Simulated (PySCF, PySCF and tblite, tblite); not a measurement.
# C₆H₁₀FN: a scan of pyramidal angle, part 3 of 4

PySCF and tblite. Atoms count from 0. Earlier steps stand in the parts before.

## (14) Couplings, coordinate held at 55.2: B3LYP/pcJ-1+6-31G*

Job settings and geometry (Å):

```
{"job": {"kind": "j", "xc": "B3LYP", "basis": {"default": "6-31G*", "H": "pcJ-1", "F": "pcJ-1", "N": "pcJ-1"}, "nuclei": ["H", "F", "N"], "every": 2, "pop": false}, "charge": 0, "multiplicity": 1}
C      1.506989     1.450506     0.079868
C      1.233503    -0.013902    -0.025566
C      2.027178    -0.817659    -0.714285
F      1.792163    -2.145891    -0.819058
C      0.018432    -0.522362     0.704466
N     -1.105982     0.417758     0.558831
C     -1.775283     0.099737    -0.708013
C     -2.339860    -0.371364     0.545121
H      2.505062     1.688644    -0.275566
H      1.398890     1.769185     1.113656
H      0.773147     2.003277    -0.504006
H      2.915371    -0.529742    -1.255818
H      0.263109    -0.567749     1.774620
H     -0.227398    -1.535409     0.367871
H     -2.240187     0.945769    -1.197585
H     -1.297110    -0.591112    -1.390920
H     -2.281765    -1.421358     0.805732
H     -3.210187     0.132484     0.946742
```

The program printed:

```text
coarse grid: 14864 points
cycle   1  E = -389.1554905200  dE =  1.040e+00  |g| = 5.498e-01  |ddm| = 3.574e+00
cycle   2  E = -389.1208106999  dE =  3.468e-02  |g| = 7.131e-01  |ddm| = 9.850e-01
cycle   3  E = -389.2157522870  dE = -9.494e-02  |g| = 1.146e-01  |ddm| = 5.844e-01
cycle   4  E = -389.2182169569  dE = -2.465e-03  |g| = 5.366e-02  |ddm| = 1.323e-01
cycle   5  E = -389.2188437836  dE = -6.268e-04  |g| = 1.473e-02  |ddm| = 5.144e-02
cycle   6  E = -389.2188825706  dE = -3.879e-05  |g| = 4.864e-03  |ddm| = 1.602e-02
cycle   7  E = -389.2188875072  dE = -4.937e-06  |g| = 7.503e-04  |ddm| = 4.302e-03
final grid: 143568 points
cycle   8  E = -389.1883948055  dE = -9.184e-05  |g| = 8.234e-03  |ddm| = 2.941e-02
cycle   9  E = -389.1883841380  dE =  1.067e-05  |g| = 1.110e-02  |ddm| = 1.511e-02
cycle  10  E = -389.1884100429  dE = -2.590e-05  |g| = 1.736e-03  |ddm| = 9.183e-03
cycle  11  E = -389.1884105999  dE = -5.570e-07  |g| = 3.786e-04  |ddm| = 1.595e-03
cycle  12  E = -389.1884106233  dE = -2.341e-08  |g| = 2.158e-04  |ddm| = 4.498e-04
cycle  13  E = -389.1884106338  dE = -1.049e-08  |g| = 3.315e-05  |ddm| = 1.976e-04
cycle  14  E = -389.1884106340  dE = -2.213e-10  |g| = 1.183e-05  |ddm| = 3.647e-05
converged SCF energy = -389.1884106340

Indirect spin-spin couplings (Hz)
  i      j    bonds     total        FC       PSO       DSO        SD
  3 F    5 N    4      0.330     0.078     0.178     0.063     0.011
  3 F    8 H    4     -2.312    -0.217    -1.036    -1.099     0.040
  3 F    9 H    4      6.657     7.648     0.413    -1.275    -0.128
  3 F   10 H    4      7.741     8.312     0.497    -1.182     0.114
  3 F   11 H    2     92.610    90.494     6.291    -1.554    -2.621
  3 F   12 H    4      5.385     6.392    -0.296    -0.477    -0.234
  3 F   13 H    4      3.176     3.039    -1.129     1.644    -0.378
  3 F   15 H    6      0.722     0.332    -0.489     0.775     0.104
  3 F   17 H    6      0.257     0.535     0.598    -0.842    -0.033
  5 N    8 H    4     -1.398    -1.438    -0.067     0.097     0.011
  5 N   10 H    4     -0.150    -0.135     0.122    -0.180     0.044
  5 N   12 H    2     -3.858    -3.825    -0.010    -0.025     0.001
  5 N   13 H    2     -0.205    -0.023    -0.246     0.048     0.016
  5 N   14 H    2     -6.309    -6.172    -0.304     0.082     0.085
  5 N   15 H    2      0.125     0.327    -0.341     0.123     0.016
  5 N   16 H    2      0.150     0.353    -0.355     0.134     0.018
  5 N   17 H    2     -6.417    -6.279    -0.305     0.092     0.075
  8 H    9 H    2    -12.680   -12.133     2.050    -2.597         -
  8 H   10 H    2    -13.991   -13.489     2.016    -2.518         -
  8 H   12 H    4     -1.021    -0.613     0.834    -1.242         -
  8 H   13 H    4      0.260     0.791     1.155    -1.686         -
  8 H   14 H    6     -0.240    -0.024     0.530    -0.746         -
  8 H   15 H    6     -0.223    -0.006     0.488    -0.705         -
  8 H   17 H    6     -0.194     0.079     0.819    -1.092         -
  9 H   10 H    2    -19.096   -18.741     1.849    -2.205         -
  9 H   11 H    4     -2.628    -2.147     0.842    -1.322         -
  9 H   12 H    4     -1.652    -1.973    -0.892     1.213         -
  9 H   13 H    4     -0.769    -0.275     1.039    -1.533         -
  9 H   15 H    6     -0.269    -0.010     0.722    -0.980         -
  9 H   16 H    6     -0.166     0.013     0.679    -0.859         -
 10 H   11 H    4     -3.793    -3.465     0.461    -0.790         -
 10 H   12 H    4     -2.892    -2.543     0.816    -1.165         -
 10 H   13 H    4     -1.063    -0.633     0.911    -1.340         -
 10 H   14 H    6      0.248    -0.011    -0.752     1.011         -
 10 H   16 H    6     -0.192     0.034     0.823    -1.048         -
 10 H   17 H    6     -0.230    -0.135     0.488    -0.582         -
 11 H   12 H    4     -3.764    -3.190     1.032    -1.606         -
 11 H   13 H    4     -1.540    -0.864     1.061    -1.737         -
 11 H   14 H    6     -0.248    -0.003     0.521    -0.766         -
 11 H   15 H    6     -0.154     0.002     0.190    -0.346         -
 11 H   16 H    6     -0.338    -0.043     0.704    -0.999         -
 11 H   17 H    6     -0.396    -0.084     0.817    -1.129         -
 12 H   13 H    2    -13.758   -13.468     1.165    -1.455         -
 12 H   14 H    4      0.936     1.379     1.633    -2.075         -
 12 H   15 H    4     -0.634    -0.160     1.241    -1.715         -
 12 H   16 H    4     -0.338    -0.379    -0.132     0.173         -
 12 H   17 H    4     -0.266     0.020     0.855    -1.141         -
 13 H   14 H    4     -0.974    -0.477     1.266    -1.763         -
 13 H   15 H    4      0.211    -0.485    -1.650     2.347         -
 13 H   17 H    4     -0.971    -0.509     1.181    -1.644         -
 14 H   15 H    2     -2.281    -1.593     1.969    -2.657         -
 14 H   16 H    3      3.797     4.738     1.959    -2.900         -
 14 H   17 H    3      7.090     7.212     0.265    -0.388         -
 15 H   16 H    3      7.899     8.033     0.209    -0.343         -
 15 H   17 H    3      3.792     4.718     1.929    -2.856         -
 16 H   17 H    2     -2.021    -1.280     2.083    -2.824         -
```

It took 58 s on 1 thread of Arm Neoverse V2, shared host; peak memory 1.1 GiB.

This run: HOMO -6.59 eV, LUMO 0.65 eV; dipole 0.64 D.

## (15) Couplings, coordinate held at 0.1: B3LYP/pcJ-1+6-31G*

Job settings and geometry (Å):

```
{"job": {"kind": "j", "xc": "B3LYP", "basis": {"default": "6-31G*", "H": "pcJ-1", "F": "pcJ-1", "N": "pcJ-1"}, "nuclei": ["H", "F", "N"], "every": 2, "pop": false}, "charge": 0, "multiplicity": 1}
C      1.549535     1.056788    -0.473086
C      1.292219    -0.273568     0.158649
C      2.102386    -1.297027    -0.051671
F      1.902801    -2.510350     0.506412
C      0.041768    -0.385769     1.015489
N     -1.135975    -0.040857     0.315360
C     -2.117967     0.915171     0.033856
C     -2.121632    -0.450442    -0.590345
H      2.428986     1.027245    -1.110471
H      1.696123     1.811999     0.298243
H      0.688949     1.355216    -1.068374
H      2.995085    -1.285285    -0.660492
H      0.139425     0.293572     1.871218
H     -0.041417    -1.410469     1.399256
H     -2.858814     1.143178     0.800177
H     -1.864429     1.775269    -0.587469
H     -1.862129    -0.546568    -1.644657
H     -2.863868    -1.176396    -0.260597
```

The program printed:

```text
coarse grid: 14864 points
cycle   1  E = -389.1331490167  dE =  1.139e+00  |g| = 5.587e-01  |ddm| = 3.637e+00
cycle   2  E = -389.0842886872  dE =  4.886e-02  |g| = 7.667e-01  |ddm| = 1.081e+00
cycle   3  E = -389.1961058886  dE = -1.118e-01  |g| = 1.098e-01  |ddm| = 6.763e-01
cycle   4  E = -389.1984724426  dE = -2.367e-03  |g| = 5.042e-02  |ddm| = 1.370e-01
cycle   5  E = -389.1989999137  dE = -5.275e-04  |g| = 1.507e-02  |ddm| = 4.810e-02
cycle   6  E = -389.1990429252  dE = -4.301e-05  |g| = 4.455e-03  |ddm| = 1.642e-02
cycle   7  E = -389.1990470518  dE = -4.127e-06  |g| = 9.040e-04  |ddm| = 4.207e-03
final grid: 143568 points
cycle   8  E = -389.1673485457  dE = -8.384e-05  |g| = 7.832e-03  |ddm| = 3.020e-02
cycle   9  E = -389.1673387572  dE =  9.788e-06  |g| = 1.044e-02  |ddm| = 1.578e-02
cycle  10  E = -389.1673626669  dE = -2.391e-05  |g| = 1.836e-03  |ddm| = 9.742e-03
cycle  11  E = -389.1673633113  dE = -6.444e-07  |g| = 3.502e-04  |ddm| = 1.654e-03
cycle  12  E = -389.1673633317  dE = -2.034e-08  |g| = 2.021e-04  |ddm| = 4.323e-04
cycle  13  E = -389.1673633408  dE = -9.131e-09  |g| = 2.253e-05  |ddm| = 1.780e-04
cycle  14  E = -389.1673633409  dE = -1.047e-10  |g| = 9.498e-06  |ddm| = 2.925e-05
converged SCF energy = -389.1673633409

Indirect spin-spin couplings (Hz)
  i      j    bonds     total        FC       PSO       DSO        SD
  3 F    5 N    4     -1.088    -1.785     0.626     0.020     0.052
  3 F    8 H    4     -2.425    -0.308    -1.034    -1.103     0.019
  3 F    9 H    4      7.145     7.958     0.467    -1.229    -0.051
  3 F   10 H    4      7.378     8.189     0.475    -1.226    -0.059
  3 F   11 H    2     92.992    91.073     6.106    -1.570    -2.617
  3 F   12 H    4      4.642     5.731    -0.101    -0.771    -0.218
  3 F   13 H    4      1.958     1.562    -0.795     1.565    -0.374
  3 F   14 H    6     -0.163     0.115     0.475    -0.726    -0.027
  3 F   15 H    6     -0.261     0.041     0.503    -0.751    -0.054
  3 F   16 H    6      0.388     0.208     0.208    -0.170     0.142
  5 N    9 H    4      0.660     0.652     0.011    -0.010     0.007
  5 N   10 H    4      0.698     0.724     0.147    -0.178     0.006
  5 N   11 H    4      0.723     0.696    -0.044     0.100    -0.030
  5 N   12 H    2      2.106     2.210    -0.048    -0.035    -0.021
  5 N   13 H    2      0.512     0.557    -0.005    -0.031    -0.008
  5 N   14 H    2     -1.079    -1.021    -0.207     0.114     0.033
  5 N   15 H    2     -0.850    -0.769    -0.224     0.112     0.032
  5 N   16 H    2     -0.663    -0.585    -0.222     0.109     0.034
  5 N   17 H    2     -1.059    -0.999    -0.206     0.113     0.032
  8 H    9 H    2    -13.873   -13.374     2.047    -2.545         -
  8 H   10 H    2    -13.802   -13.316     1.950    -2.437         -
  8 H   11 H    4      0.205    -0.302    -1.188     1.695         -
  8 H   12 H    4     -0.762    -0.305     0.995    -1.451         -
  8 H   13 H    4      1.548     2.072     1.177    -1.701         -
  8 H   14 H    6     -0.246     0.059     0.829    -1.135         -
  8 H   17 H    6     -0.299    -0.007     0.802    -1.095         -
  9 H   10 H    2    -17.900   -17.540     1.897    -2.258         -
  9 H   11 H    4     -3.246    -2.847     0.652    -1.050         -
  9 H   12 H    4     -1.478    -1.826    -0.926     1.274         -
  9 H   13 H    4     -0.537    -0.078     0.967    -1.425         -
  9 H   15 H    6      0.211     0.093    -0.292     0.410         -
  9 H   16 H    6     -0.152     0.043     0.536    -0.732         -
  9 H   17 H    6     -0.270     0.004     0.881    -1.155         -
 10 H   11 H    4     -3.042    -2.629     0.660    -1.073         -
 10 H   12 H    4     -1.614    -1.461     0.316    -0.470         -
 10 H   13 H    4     -0.864    -0.389     1.051    -1.525         -
 10 H   14 H    6     -0.172    -0.020     0.480    -0.632         -
 10 H   15 H    6      0.571    -0.080    -1.687     2.337         -
 10 H   16 H    6      0.353     0.027    -0.884     1.210         -
 10 H   17 H    6     -0.185     0.021     0.728    -0.933         -
 11 H   12 H    4     -2.277    -1.709     1.087    -1.654         -
 11 H   13 H    4     -1.431    -0.750     1.130    -1.811         -
 11 H   14 H    6     -0.294    -0.004     0.756    -1.046         -
 11 H   15 H    6     -0.189     0.020     0.467    -0.676         -
 12 H   13 H    2    -16.651   -16.246     1.289    -1.694         -
 12 H   14 H    4      1.212     1.218     0.074    -0.080         -
 12 H   15 H    4     -0.280    -0.126     0.488    -0.642         -
 12 H   16 H    4      0.312     0.714     1.455    -1.857         -
 12 H   17 H    4     -0.744    -0.438     1.109    -1.415         -
 13 H   14 H    4     -0.191     0.039     0.811    -1.041         -
 13 H   15 H    4      1.420     1.827     1.439    -1.845         -
 13 H   16 H    4      0.200     0.427     0.694    -0.921         -
 13 H   17 H    4      2.230     2.197    -0.070     0.104         -
 14 H   15 H    2      6.324     7.033     2.041    -2.751         -
 14 H   16 H    3     -0.371     0.475     1.933    -2.779         -
 14 H   17 H    3      2.595     2.757     0.262    -0.424         -
 15 H   16 H    3      2.485     2.620     0.201    -0.337         -
 15 H   17 H    3     -0.414     0.430     1.922    -2.765         -
 16 H   17 H    2      5.874     6.596     2.044    -2.766         -
```

It took 55 s on 1 thread of Arm Neoverse V2, shared host; peak memory 1.1 GiB.

In short: HOMO -5.48 eV, LUMO 0.75 eV; dipole 1.68 D.

## (16) Couplings, coordinate held at -55.2: B3LYP/pcJ-1+6-31G*

Job settings and geometry (Å):

```
{"job": {"kind": "j", "xc": "B3LYP", "basis": {"default": "6-31G*", "H": "pcJ-1", "F": "pcJ-1", "N": "pcJ-1"}, "nuclei": ["H", "F", "N"], "every": 2, "pop": false}, "charge": 0, "multiplicity": 1}
C      1.917606     0.962970    -0.528759
C      1.214684    -0.192609     0.104683
C      1.681639    -1.425872     0.002962
F      1.059180    -2.488393     0.562473
C     -0.062609     0.127209     0.833970
N     -1.004873     0.794051    -0.086162
C     -2.361663     0.470029     0.362528
C     -1.781274    -0.258506    -0.751181
H      2.747080     0.632289    -1.146891
H      2.294095     1.633280     0.242490
H      1.207491     1.521934    -1.134228
H      2.585348    -1.720593    -0.508208
H      0.158139     0.838360     1.640484
H     -0.479521    -0.783562     1.275546
H     -2.487056    -0.014997     1.322589
H     -3.101003     1.233652     0.156465
H     -2.107891    -0.020148    -1.755308
H     -1.467170    -1.286282    -0.623254
```

The program printed:

```text
coarse grid: 14864 points
cycle   1  E = -389.1571361318  dE =  1.038e+00  |g| = 5.505e-01  |ddm| = 3.568e+00
cycle   2  E = -389.1210293196  dE =  3.611e-02  |g| = 7.161e-01  |ddm| = 9.824e-01
cycle   3  E = -389.2176130542  dE = -9.658e-02  |g| = 1.159e-01  |ddm| = 5.888e-01
cycle   4  E = -389.2201463343  dE = -2.533e-03  |g| = 5.484e-02  |ddm| = 1.343e-01
cycle   5  E = -389.2207989480  dE = -6.526e-04  |g| = 1.474e-02  |ddm| = 5.208e-02
cycle   6  E = -389.2208376012  dE = -3.865e-05  |g| = 4.840e-03  |ddm| = 1.596e-02
cycle   7  E = -389.2208424609  dE = -4.860e-06  |g| = 7.425e-04  |ddm| = 4.224e-03
final grid: 143568 points
cycle   8  E = -389.1898788043  dE = -8.559e-05  |g| = 7.901e-03  |ddm| = 2.526e-02
cycle   9  E = -389.1898702395  dE =  8.565e-06  |g| = 1.028e-02  |ddm| = 1.455e-02
cycle  10  E = -389.1898932503  dE = -2.301e-05  |g| = 1.656e-03  |ddm| = 8.659e-03
cycle  11  E = -389.1898937345  dE = -4.842e-07  |g| = 3.668e-04  |ddm| = 1.496e-03
cycle  12  E = -389.1898937561  dE = -2.160e-08  |g| = 2.037e-04  |ddm| = 4.292e-04
cycle  13  E = -389.1898937655  dE = -9.398e-09  |g| = 3.233e-05  |ddm| = 1.881e-04
cycle  14  E = -389.1898937657  dE = -2.109e-10  |g| = 1.143e-05  |ddm| = 3.438e-05
converged SCF energy = -389.1898937657

Indirect spin-spin couplings (Hz)
  i      j    bonds     total        FC       PSO       DSO        SD
  3 F    5 N    4     -0.407    -0.628     0.273     0.049    -0.101
  3 F    8 H    4     -2.527    -0.397    -1.069    -1.091     0.030
  3 F    9 H    4      7.657     8.429     0.457    -1.212    -0.016
  3 F   10 H    4      7.308     8.071     0.546    -1.255    -0.054
  3 F   11 H    2     94.047    91.943     6.268    -1.539    -2.625
  3 F   12 H    4      5.199     6.495    -0.231    -0.826    -0.239
  3 F   13 H    4      2.510     2.360    -1.156     1.711    -0.405
  3 F   16 H    6      0.404     0.455     0.435    -0.566     0.080
  3 F   17 H    6      1.566     1.208    -1.015     1.319     0.054
  5 N    8 H    4     -0.321    -0.368    -0.037     0.074     0.011
  5 N    9 H    4      0.545     0.527     0.022    -0.006     0.002
  5 N   11 H    4      0.388     0.342    -0.073     0.109     0.010
  5 N   12 H    2     -3.299    -3.254    -0.023    -0.023     0.002
  5 N   13 H    2     -0.390    -0.205    -0.244     0.045     0.014
  5 N   14 H    2      0.128     0.332    -0.357     0.135     0.017
  5 N   15 H    2     -6.403    -6.262    -0.308     0.090     0.077
  5 N   16 H    2     -6.218    -6.083    -0.301     0.085     0.081
  5 N   17 H    2      0.084     0.275    -0.326     0.118     0.018
  8 H    9 H    2    -13.952   -13.452     2.077    -2.578         -
  8 H   10 H    2    -13.278   -12.736     2.003    -2.546         -
  8 H   11 H    4      0.167    -0.322    -1.157     1.646         -
  8 H   12 H    4     -0.758    -0.284     1.029    -1.504         -
  8 H   13 H    4      1.197     1.727     1.149    -1.679         -
  8 H   14 H    6     -0.187     0.110     0.827    -1.124         -
  8 H   16 H    6     -0.165    -0.008     0.368    -0.525         -
  8 H   17 H    6     -0.183     0.004     0.400    -0.587         -
  9 H   10 H    2    -18.705   -18.311     1.933    -2.327         -
  9 H   11 H    4     -3.534    -3.163     0.583    -0.954         -
  9 H   12 H    4     -1.601    -1.941    -0.925     1.264         -
  9 H   13 H    4     -0.702    -0.254     0.896    -1.344         -
  9 H   14 H    6     -0.197    -0.022     0.578    -0.754         -
  9 H   15 H    6     -0.280    -0.121     0.577    -0.735         -
  9 H   16 H    6     -0.276    -0.037     0.705    -0.944         -
  9 H   17 H    6     -0.261     0.030     0.775    -1.066         -
 10 H   11 H    4     -2.949    -2.499     0.750    -1.200         -
 10 H   12 H    4     -1.470    -1.392     0.143    -0.221         -
 10 H   13 H    4     -0.824    -0.338     1.058    -1.544         -
 11 H   12 H    4     -2.566    -1.988     1.085    -1.663         -
 11 H   13 H    4     -1.142    -0.459     1.071    -1.754         -
 11 H   14 H    6     -0.324    -0.016     0.747    -1.056         -
 11 H   15 H    6     -0.437    -0.121     0.831    -1.147         -
 11 H   16 H    6     -0.248    -0.013     0.494    -0.730         -
 11 H   17 H    6     -0.194    -0.007     0.281    -0.469         -
 12 H   13 H    2    -12.021   -11.697     1.190    -1.514         -
 12 H   14 H    4     -0.262    -0.350    -0.256     0.344         -
 12 H   15 H    4     -0.162     0.120     0.823    -1.106         -
 12 H   16 H    4      0.971     1.423     1.638    -2.089         -
 12 H   17 H    4     -0.675    -0.208     1.194    -1.661         -
 13 H   15 H    4     -0.982    -0.511     1.209    -1.680         -
 13 H   16 H    4     -0.987    -0.500     1.231    -1.719         -
 13 H   17 H    4      0.176    -0.613    -1.874     2.663         -
 14 H   15 H    2     -2.028    -1.286     2.088    -2.831         -
 14 H   16 H    3      3.769     4.712     1.953    -2.896         -
 14 H   17 H    3      7.985     8.106     0.180    -0.301         -
 15 H   16 H    3      7.057     7.185     0.271    -0.399         -
 15 H   17 H    3      3.939     4.867     1.924    -2.853         -
 16 H   17 H    2     -2.295    -1.597     1.948    -2.646         -
```

It took 55 s on 1 thread of Arm Neoverse V2, shared host; peak memory 1.1 GiB.

In short: HOMO -6.61 eV, LUMO 0.62 eV; dipole 0.28 D.

(Continued in part 4 of 4.)
